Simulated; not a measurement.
# TlO3: a trial structure relaxed

Where does TlO3 go from the start given, anti-Na3As type (P6_3/mmc, No. 194)?


Program: an electronic-structure code. Level of theory: DFT r2SCAN, scalar-relativistic, plane waves, PAW. These are calculated values, not measurements.

### Step 1. The starting structure

It takes space group P6_3/mmc (No. 194, hexagonal). The conventional cell has a = 4.293 Å, b = 4.293 Å, c = 7.500 Å, α = 90.00°, β = 90.00°, γ = 120.00°. Tl (site symmetry -6m2) is surrounded by 11 O at 2.48 to 2.78 Å. Around O (site symmetry -6m2) lie 3 Tl at 2.48 Å. 

Structure file:

```
CELL_PARAMETERS angstrom
4.29315 0.00000 0.00000
-2.14657 3.71798 0.00000
0.00000 0.00000 7.50024
ATOMIC_POSITIONS crystal
Tl 0.33333 0.66667 0.25000
Tl 0.66667 0.33333 0.75000
O 0.00000 0.00000 0.25000
O 0.00000 0.00000 0.75000
O 0.33333 0.66667 0.58330
O 0.66667 0.33333 0.08330
O 0.33333 0.66667 0.91670
O 0.66667 0.33333 0.41670
```

### Step 2. Quick check of gap, pressure and forces

Contents of input.yaml:

```yaml
crystal:
  lattice:
    - [4.2931494083, 0.0, 0.0]
    - [-2.1465747041, 3.7179764498, 0.0]
    - [0.0, 0.0, 7.5002380232]
  atoms:
    - { symbol: Tl, position: [0.3333333333, 0.6666666667, 0.25] }
    - { symbol: Tl, position: [0.6666666667, 0.3333333333, 0.75] }
    - { symbol: O, position: [0.0, 0.0, 0.25] }
    - { symbol: O, position: [0.0, 0.0, 0.75] }
    - { symbol: O, position: [0.3333333333, 0.6666666667, 0.5833] }
    - { symbol: O, position: [0.6666666667, 0.3333333333, 0.0833] }
    - { symbol: O, position: [0.3333333333, 0.6666666667, 0.9167] }
    - { symbol: O, position: [0.6666666667, 0.3333333333, 0.4167] }
basis:
  ecutwfc: 500
kpoints:
  mp_grid: { grid: [6, 6, 4] }
hamiltonian:
  xc: r2scan
scf:
  occupations: { method: gaussian, width: 0.1 }
  lower_state_search: "off"
output:
  forces: true
  stress: true
  eigenvalues: true
```

On the command line:

```bash
$ dft run input.yaml --threads 1 --pin off --max-ram 2560MiB --backend cpu --events-out ev --progress --plain --runs-dir out
```

The program printed (excerpt; [...] marks lines left out):

```text
[...]
SCF converged after 7 iterations
Free energy (F): -26304.491762 eV
[...]
E sigma→0 (E₀):  -26304.443755 eV
Entropy (-TS):   -0.096014 eV (-12.002 meV/atom)
Fermi energy:    3.815750 eV
[...]
--- Forces (eV/Å), atoms counted from 1 ---
  atom   1  Tl     0.00000000    -0.00000000     0.00000000
  atom   2  Tl    -0.00000000     0.00000000    -0.00000000
  atom   3  O      0.00000000    -0.00000000     0.00000000
  atom   4  O     -0.00000000     0.00000000    -0.00000000
  atom   5  O      0.00000000    -0.00000000    -0.40898712
  atom   6  O     -0.00000000     0.00000000    -0.40898712
  atom   7  O      0.00000000    -0.00000000     0.40898712
  atom   8  O     -0.00000000     0.00000000     0.40898712
[...]
--- Stress (GPa, compression-positive) ---
      -20.198239       0.000000       0.000000
        0.000000     -20.198239       0.000000
        0.000000       0.000000     -18.521615
  P = ⅓ Tr σ = -19.6394 GPa (-196.394 kbar)
--- Band table (eV; the first three rows and the last of 21) ---
[...]
```

It took 11 s on 1 thread of AMD EPYC 7R43 (Zen 3), shared host; peak memory 0.7 GiB.

From the probe: pressure -19.6 GPa, largest force 0.41 eV/Å, gap on this mesh none (metal). With stress or forces this large, a rough relaxation on a coarse mesh goes ahead of the careful one.

[end of part 1 of 3]
